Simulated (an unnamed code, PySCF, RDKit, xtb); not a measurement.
# Isomers of C3H8ClGaO, a sample narrowed down

Which of a sample of isomers of C3H8ClGaO is the most stable in the gas at 298.15 K, and what are its properties? The sample is small against all isomers, and the most stable one of this formula need not be in it.

Plan: many cheap relaxations first (GFN2-xTB), then density-functional screening, relaxation at B3LYP-D3(BJ)/def2-SVP, vibrations (at GFN2-xTB) and a final energy. The numbers are computed, not measured.

## 1. Drawing up candidates

Isomers were taken from a list of plausible structures; this is a sample, not all of them. That gives 3 candidates.

```csv
label,SMILES,spin
c174,C[O][Ga]([CH3])[CH2]Cl,singlet
c238,CO[CH2][Ga]([CH3])[Cl],singlet
c295,CO[CH2][GaH][CH2]Cl,singlet
```

Candidates are built by distance geometry, with a force field where one applies, in up to four conformers (letters a to d).

**Question.** With final energies at CCSD(T)/def2-SVP + MP2/def2-TZVPP - MP2/def2-SVP, which structure will this search put lowest in free energy, and by what margin?

| quantity | value |
| --- | --- |
| lowest structure found | CO[CH2][Ga]([CH3])[Cl], singlet |
| next finalist | C[O][Ga]([CH3])[CH2]Cl, singlet, 8.0 kcal/mol higher in G |
| share at equilibrium, among the finalists | 100.0 % |
| dipole moment (PBE0/def2-SVPD) | 3.22 D |
| HOMO energy (PBE0/def2-SVPD) | -6.91 eV |
| LUMO energy (PBE0/def2-SVPD) | -1.11 eV |
| HOMO–LUMO gap (PBE0/def2-SVPD) | 5.80 eV |
| lowest excitation (TD-PBE0/def2-SVPD) | 4.51 eV (f = 0.002) |
| strongest of the states computed, same level | 5.52 eV (f = 0.124) |
| lowest triplet excitation, same level, Tamm-Dancoff | 4.22 eV |
| vertical ionisation energy | 8.77 eV |
| vertical electron affinity | -0.44 eV (unbound: the value depends on the basis) |
| vertical triplet less singlet | +4.33 eV |

`CO[CH2][Ga]([CH3])[Cl]` comes out lowest. The margin of 8.0 kcal/mol over the next finalist is beyond the usual error of the last level; it says nothing of structures that weren't ranked. B3LYP-D3(BJ)/def2-SVP, HF/def2-SVP and MP2/def2-SVP already put its bonding pattern lowest among the structures in one piece. The search is not exhaustive (a finite list of starts, one conformer a finalist), so a lower isomer can't be ruled out. Only 3 drawn patterns were tried, so whole families of isomers are missing, and the result ranks this sample alone. The lowest isomer need not be the one that is made and kept in a bottle, which depends on barriers.

One program was a development build of the unnamed code.
